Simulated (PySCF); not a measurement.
# [FClFe(mu-F)2FeFCl]: magnetic exchange

What do calculations give for the magnetic exchange of [FClFe(mu-F)2FeFCl]?

Computed with PySCF 2.14.0 and routines of our own; the level stands in each step. Atoms count from 0.

### Step 1. The system as given

8 atoms, charge 0, high-spin multiplicity 11; geometry from: idealised, bond lengths from ionic radii.

The system (edge-sharing dimer): [FClFe(mu-F)2FeFCl]. The metals (Fe(III), Fe(III)) are 2.85 Å apart; the bridge angle is 105°; the spin sites are atom 0 (5 unpaired) and atom 1 (5 unpaired).

### Step 2. Magnetic exchange: PBE0/def2-SVP in water

What the job is given:

```
{"job": {"kind": "bs", "xc": "PBE0", "basis": "def2-SVP", "grid": 1, "solvent": "water"}, "charge": 0, "high_spin_multiplicity": 11, "spin_sites": [[[0], 5], [[1], 5]]}
Fe    -1.423300     0.000000    -0.000000
Fe     1.423300     0.000000    -0.000000
F      0.000000     1.100100    -0.000000
F      0.000000    -1.100100     0.000000
F     -2.426000     0.000000     1.494900
Cl    -2.665500    -0.000000    -1.852000
F      2.426000    -0.000000    -1.494900
Cl     2.665500     0.000000     1.852000
```

Level: PBE0/def2-SVP high-spin and broken-symmetry single points, IEF-PCM water.

Run with:

```bash
$ OMP_NUM_THREADS=1 python exch_run.py task.json out
```

One launch serves the whole session: the jobs run in the order shown.

What it wrote (excerpt; [...] marks lines left out):

```text
high-spin state, multiplicity 11
final grid: 48736 points
cycle   1  E = -3826.4218022622  dE =  1.611e+01  |g| = 4.394e+00  |ddm| = 1.668e+01
cycle   2  E = -3785.4184895622  dE =  4.100e+01  |g| = 8.412e+00  |ddm| = 1.640e+01
cycle   3  E = -3823.4057599962  dE = -3.799e+01  |g| = 6.093e+00  |ddm| = 1.208e+01
cycle   4  E = -3827.2758154505  dE = -3.870e+00  |g| = 5.774e+00  |ddm| = 3.327e+00
cycle   5  E = -3832.2364462751  dE = -4.961e+00  |g| = 5.081e+00  |ddm| = 2.192e+00
cycle   6  E = -3832.3989035953  dE = -1.625e-01  |g| = 5.112e+00  |ddm| = 7.095e-01
cycle   7  E = -3831.8789455873  dE =  5.200e-01  |g| = 5.121e+00  |ddm| = 4.024e-01
cycle   8  E = -3831.4153122937  dE =  4.636e-01  |g| = 5.163e+00  |ddm| = 4.399e-01
cycle   9  E = -3830.0373707621  dE =  1.378e+00  |g| = 5.323e+00  |ddm| = 8.868e-01
cycle  10  E = -3770.2714563190  dE =  5.977e+01  |g| = 1.308e+01  |ddm| = 2.015e+01
[... 13 cycles left out ...]
cycle  24  E = -3845.3394815847  dE = -2.641e-01  |g| = 2.979e-01  |ddm| = 5.638e-01
cycle  25  E = -3845.3799032428  dE = -4.042e-02  |g| = 4.996e-02  |ddm| = 2.751e-01
cycle  26  E = -3845.3810616198  dE = -1.158e-03  |g| = 1.655e-02  |ddm| = 6.415e-02
cycle  27  E = -3845.3811372883  dE = -7.567e-05  |g| = 1.279e-02  |ddm| = 2.019e-02
cycle  28  E = -3845.3811934079  dE = -5.612e-05  |g| = 7.636e-03  |ddm| = 1.338e-02
cycle  29  E = -3845.3812205890  dE = -2.718e-05  |g| = 2.622e-03  |ddm| = 7.480e-03
cycle  30  E = -3845.3812268846  dE = -6.296e-06  |g| = 5.593e-04  |ddm| = 4.776e-03
cycle  31  E = -3845.3812272230  dE = -3.384e-07  |g| = 2.623e-04  |ddm| = 1.065e-03
cycle  32  E = -3845.3812273190  dE = -9.606e-08  |g| = 9.120e-05  |ddm| = 6.932e-04
cycle  33  E = -3845.3812273262  dE = -7.195e-09  |g| = 7.487e-05  |ddm| = 2.098e-04
converged SCF energy = -3845.3812273262

broken-symmetry state, M_S = 0, start: spins of the second site flipped
final grid: 48736 points
cycle   1  E = -3845.3816959595  dE = -9.983e-03  |g| = 1.455e-02  |ddm| = 1.825e-01
cycle   2  E = -3845.3819026172  dE = -2.067e-04  |g| = 1.066e-02  |ddm| = 2.955e-02
cycle   3  E = -3845.3818535713  dE =  4.905e-05  |g| = 1.559e-02  |ddm| = 1.871e-02
cycle   4  E = -3845.3819590779  dE = -1.055e-04  |g| = 2.068e-03  |ddm| = 1.288e-02
cycle   5  E = -3845.3819607429  dE = -1.665e-06  |g| = 6.888e-04  |ddm| = 1.836e-03
cycle   6  E = -3845.3819609382  dE = -1.954e-07  |g| = 3.754e-04  |ddm| = 8.684e-04
cycle   7  E = -3845.3819610004  dE = -6.219e-08  |g| = 5.965e-05  |ddm| = 3.811e-04
cycle   8  E = -3845.3819610015  dE = -1.081e-09  |g| = 5.582e-05  |ddm| = 1.034e-04
converged SCF energy = -3845.3819610015

<S^2> high spin = 30.0125, broken symmetry = 4.9818
E(HS) - E(BS) = 161.02 cm-1
J_noodleman = -6.44 cm-1
J_unprojected = -5.37 cm-1
J_yamaguchi = -6.43 cm-1
```

Wall time 39 s (1 thread of Intel Xeon Platinum 8488C (Sapphire Rapids), shared host).

From this job:

```tsv
quantity	value
J (Yamaguchi)	-6 cm⁻¹
low less high spin, projected	-0.6 kcal/mol
```

Mulliken spin populations of the high-spin state:

```tsv
atom	value (e)
Fe0	4.23
Fe1	4.23
F2	0.20
F3	0.20
F4	0.27
Cl5	0.29
F6	0.27
Cl7	0.29
```

### Step 3. Magnetic exchange: CASSCF and SC-NEVPT2/def2-SVP (10,10) in water

What the job is given:

```
{"job": {"kind": "cas", "xc": "PBE0", "basis": "def2-SVP", "grid": 1, "active": "magnetic", "zfs": false, "npt": 2, "solvent": "water"}, "charge": 0, "high_spin_multiplicity": 11, "spin_sites": [[[0], 5], [[1], 5]]}
Fe    -1.423300     0.000000    -0.000000
Fe     1.423300     0.000000    -0.000000
F      0.000000     1.100100    -0.000000
F      0.000000    -1.100100     0.000000
F     -2.426000     0.000000     1.494900
Cl    -2.665500    -0.000000    -1.852000
F      2.426000    -0.000000    -1.494900
Cl     2.665500     0.000000     1.852000
```

Level: CASSCF and SC-NEVPT2/def2-SVP spin states, IEF-PCM water.

What it wrote:

```text
start orbitals: natural orbitals of the high-spin PBE0 determinant (converged)
active space: 10 electrons in 10 orbitals, 56 closed; orbitals optimised for multiplicities 11 9 7
macro   0  E = -3840.7936082518  dE =  0.000e+00  |g| = 1.040e+00
macro   1  E = -3840.9338878384  dE = -1.403e-01  |g| = 6.496e-01
macro   2  E = -3840.9749094590  dE = -4.102e-02  |g| = 4.089e-01
macro   3  E = -3840.9812248943  dE = -6.315e-03  |g| = 7.075e-02
macro   4  E = -3840.9817843638  dE = -5.595e-04  |g| = 3.300e-02
macro   5  E = -3840.9818665737  dE = -8.221e-05  |g| = 1.019e-02
macro   6  E = -3840.9818754724  dE = -8.899e-06  |g| = 2.580e-03
macro   7  E = -3840.9818769336  dE = -1.461e-06  |g| = 1.524e-03
macro   8  E = -3840.9818771812  dE = -2.476e-07  |g| = 6.311e-04
macro   9  E = -3840.9818772286  dE = -4.743e-08  |g| = 1.998e-04
CASSCF converged, mean energy = -3840.9818772286
2S+1 = 11  root 0  E(CAS) = -3840.98187159  E(NEVPT2) = -3842.48321860  occupations 1.000 1.000 1.000 1.000 1.000 1.000 1.000 1.000 1.000 1.000
2S+1 = 9  root 0  E(CAS) = -3840.98187755  E(NEVPT2) = -3842.48340727  occupations 1.011 1.011 1.008 1.008 1.006 0.994 0.992 0.992 0.989 0.989
2S+1 = 7  root 0  E(CAS) = -3840.98188255  occupations 1.021 1.019 1.015 1.015 1.010 0.990 0.985 0.985 0.981 0.979
2S+1 = 5  root 0  E(CAS) = -3840.98188644  occupations 1.028 1.026 1.020 1.020 1.014 0.986 0.980 0.980 0.974 0.972
2S+1 = 3  root 0  E(CAS) = -3840.98188910  occupations 1.032 1.030 1.024 1.024 1.016 0.984 0.976 0.976 0.970 0.968
2S+1 = 1  root 0  E(CAS) = -3840.95741997  occupations 1.023 1.011 1.010 1.003 1.002 0.998 0.997 0.990 0.988 0.977
```

It took 27 s on 1 thread of Intel Xeon Platinum 8488C (Sapphire Rapids), shared host.

Warnings kept with the result: a CI root did not converge.

The solvent's field is frozen at that of the high-spin determinant; only differences between these total energies have meaning.


### Step 4. Magnetic exchange: BP86/def2-SVP in water

What the job is given:

```
{"job": {"kind": "bs", "xc": "BP86", "basis": "def2-SVP", "grid": 1, "solvent": "water"}, "charge": 0, "high_spin_multiplicity": 11, "spin_sites": [[[0], 5], [[1], 5]]}
Fe    -1.423300     0.000000    -0.000000
Fe     1.423300     0.000000    -0.000000
F      0.000000     1.100100    -0.000000
F      0.000000    -1.100100     0.000000
F     -2.426000     0.000000     1.494900
Cl    -2.665500    -0.000000    -1.852000
F      2.426000    -0.000000    -1.494900
Cl     2.665500     0.000000     1.852000
```

With the program's defaults for keys left out, this is: BP86/def2-SVP high-spin and broken-symmetry single points, IEF-PCM water.

What it wrote:

```text
high-spin state, multiplicity 11
final grid: 48736 points
cycle   1  E = -3846.4392140929  dE =  5.039e-01  |g| = 1.184e+00  |ddm| = 9.528e-01
cycle   2  E = -3839.2195152352  dE =  7.220e+00  |g| = 3.773e+00  |ddm| = 7.442e+00
cycle   3  E = -3846.8396385354  dE = -7.620e+00  |g| = 5.101e-01  |ddm| = 7.236e+00
cycle   4  E = -3846.9223461449  dE = -8.271e-02  |g| = 3.400e-01  |ddm| = 7.169e-01
cycle   5  E = -3846.9603742848  dE = -3.803e-02  |g| = 1.348e-01  |ddm| = 3.058e-01
cycle   6  E = -3846.9575976841  dE =  2.777e-03  |g| = 1.568e-01  |ddm| = 2.055e-01
cycle   7  E = -3846.9675236616  dE = -9.926e-03  |g| = 3.510e-02  |ddm| = 1.257e-01
cycle   8  E = -3846.9677417786  dE = -2.181e-04  |g| = 2.843e-02  |ddm| = 6.214e-02
cycle   9  E = -3846.9681284479  dE = -3.867e-04  |g| = 4.365e-03  |ddm| = 2.679e-02
cycle  10  E = -3846.9681372457  dE = -8.798e-06  |g| = 7.481e-04  |ddm| = 3.560e-03
cycle  11  E = -3846.9681370717  dE =  1.740e-07  |g| = 9.603e-04  |ddm| = 1.579e-03
cycle  12  E = -3846.9681375020  dE = -4.304e-07  |g| = 1.469e-04  |ddm| = 1.044e-03
cycle  13  E = -3846.9681375063  dE = -4.251e-09  |g| = 1.007e-04  |ddm| = 1.104e-04
cycle  14  E = -3846.9681375118  dE = -5.460e-09  |g| = 1.621e-05  |ddm| = 1.131e-04
converged SCF energy = -3846.9681375118

broken-symmetry state, M_S = 0, start: spins of the second site flipped
final grid: 48736 points
cycle   1  E = -3846.9723848252  dE = -1.019e-02  |g| = 2.130e-02  |ddm| = 3.904e-01
cycle   2  E = -3846.9692489730  dE =  3.136e-03  |g| = 9.074e-02  |ddm| = 7.280e-02
cycle   3  E = -3846.9721130043  dE = -2.864e-03  |g| = 3.189e-02  |ddm| = 7.926e-02
cycle   4  E = -3846.9725577286  dE = -4.447e-04  |g| = 2.907e-03  |ddm| = 2.643e-02
cycle   5  E = -3846.9725589187  dE = -1.190e-06  |g| = 2.399e-03  |ddm| = 3.535e-03
cycle   6  E = -3846.9725605688  dE = -1.650e-06  |g| = 1.060e-03  |ddm| = 3.138e-03
cycle   7  E = -3846.9725611449  dE = -5.761e-07  |g| = 4.310e-04  |ddm| = 1.567e-03
cycle   8  E = -3846.9725610754  dE =  6.950e-08  |g| = 6.033e-04  |ddm| = 7.150e-04
cycle   9  E = -3846.9725612316  dE = -1.562e-07  |g| = 2.257e-05  |ddm| = 4.675e-04
cycle  10  E = -3846.9725612318  dE = -2.428e-10  |g| = 3.690e-06  |ddm| = 2.637e-05
converged SCF energy = -3846.9725612318

<S^2> high spin = 30.0055, broken symmetry = 4.8591
E(HS) - E(BS) = 970.89 cm-1
J_noodleman = -38.84 cm-1
J_unprojected = -32.36 cm-1
J_yamaguchi = -38.61 cm-1
```

It took 12 s on 1 thread of Intel Xeon Platinum 8488C (Sapphire Rapids), shared host.

Key values:

```tsv
quantity	value
J (Yamaguchi)	-39 cm⁻¹
low less high spin, projected	-3.3 kcal/mol
```

### Step 5. Magnetic exchange: PBE0/STO-3G in water

The job, as its differences from that of step 4:

```diff
@@ -1,2 +1,2 @@
-{"job": {"kind": "bs", "xc": "BP86", "basis": "def2-SVP", "grid": 1, "solvent": "water"}, "charge": 0, "high_spin_multiplicity": 11, "spin_sites": [[[0], 5], [[1], 5]]}
+{"job": {"kind": "bs", "xc": "PBE0", "basis": "STO-3G", "grid": 1, "solvent": "water", "x2c": false}, "charge": 0, "high_spin_multiplicity": 11, "spin_sites": [[[0], 5], [[1], 5]]}
 Fe    -1.423300     0.000000    -0.000000
```

With the program's defaults for keys left out, this is: PBE0/STO-3G high-spin and broken-symmetry single points, IEF-PCM water.

What it wrote (excerpt; [...] marks lines left out):

```text
high-spin state, multiplicity 11
final grid: 48736 points
cycle   1  E = -3791.2108064501  dE =  6.458e+00  |g| = 2.488e+00  |ddm| = 7.239e+00
cycle   2  E = -3768.3054028149  dE =  2.291e+01  |g| = 3.625e+00  |ddm| = 7.901e+00
cycle   3  E = -3785.2150591564  dE = -1.691e+01  |g| = 2.918e+00  |ddm| = 7.249e+00
cycle   4  E = -3777.3425860607  dE =  7.872e+00  |g| = 2.490e+00  |ddm| = 7.156e+00
cycle   5  E = -3777.1131707364  dE =  2.294e-01  |g| = 2.737e+00  |ddm| = 7.900e+00
cycle   6  E = -3797.6355053624  dE = -2.052e+01  |g| = 2.249e+00  |ddm| = 5.513e+00
cycle   7  E = -3797.7333707631  dE = -9.787e-02  |g| = 2.217e+00  |ddm| = 5.289e-01
cycle   8  E = -3797.8261651594  dE = -9.279e-02  |g| = 2.196e+00  |ddm| = 2.415e-01
cycle   9  E = -3797.9143935537  dE = -8.823e-02  |g| = 2.175e+00  |ddm| = 5.828e-01
cycle  10  E = -3795.6832814467  dE =  2.231e+00  |g| = 2.486e+00  |ddm| = 2.081e+00
[... 6 cycles left out ...]
cycle  17  E = -3803.4474653835  dE = -2.234e-02  |g| = 1.839e-01  |ddm| = 6.084e-01
cycle  18  E = -3803.4770448688  dE = -2.958e-02  |g| = 5.765e-02  |ddm| = 3.348e-01
cycle  19  E = -3803.4800352062  dE = -2.990e-03  |g| = 2.660e-02  |ddm| = 1.138e-01
cycle  20  E = -3803.4808380006  dE = -8.028e-04  |g| = 4.575e-03  |ddm| = 6.601e-02
cycle  21  E = -3803.4808688398  dE = -3.084e-05  |g| = 1.401e-03  |ddm| = 1.459e-02
cycle  22  E = -3803.4808717387  dE = -2.899e-06  |g| = 4.700e-04  |ddm| = 4.724e-03
cycle  23  E = -3803.4808720822  dE = -3.435e-07  |g| = 1.606e-04  |ddm| = 1.588e-03
cycle  24  E = -3803.4808721209  dE = -3.873e-08  |g| = 1.147e-04  |ddm| = 6.955e-04
cycle  25  E = -3803.4808721340  dE = -1.306e-08  |g| = 1.357e-05  |ddm| = 2.930e-04
cycle  26  E = -3803.4808721343  dE = -3.183e-10  |g| = 4.587e-06  |ddm| = 6.400e-05
converged SCF energy = -3803.4808721343

broken-symmetry state, M_S = 0, start: spins of the second site flipped
final grid: 48736 points
cycle   1  E = -3803.4811942467  dE = -3.388e-03  |g| = 7.270e-03  |ddm| = 1.342e-01
cycle   2  E = -3803.4813139949  dE = -1.197e-04  |g| = 2.425e-03  |ddm| = 2.809e-02
cycle   3  E = -3803.4813275077  dE = -1.351e-05  |g| = 1.528e-03  |ddm| = 1.199e-02
cycle   4  E = -3803.4813300059  dE = -2.498e-06  |g| = 4.192e-04  |ddm| = 3.715e-03
cycle   5  E = -3803.4813302683  dE = -2.624e-07  |g| = 3.370e-04  |ddm| = 2.049e-03
cycle   6  E = -3803.4813303770  dE = -1.087e-07  |g| = 4.918e-05  |ddm| = 7.253e-04
cycle   7  E = -3803.4813303813  dE = -4.242e-09  |g| = 1.523e-05  |ddm| = 2.225e-04
converged SCF energy = -3803.4813303813

<S^2> high spin = 30.0079, broken symmetry = 4.9999
E(HS) - E(BS) = 100.57 cm-1
J_noodleman = -4.02 cm-1
J_unprojected = -3.35 cm-1
J_yamaguchi = -4.02 cm-1
```

It took 12 s on 1 thread of Intel Xeon Platinum 8488C (Sapphire Rapids), shared host.

J and the spin gap of this run are not to be taken as properties: the basis is very small.

[end of part 1 of 2]
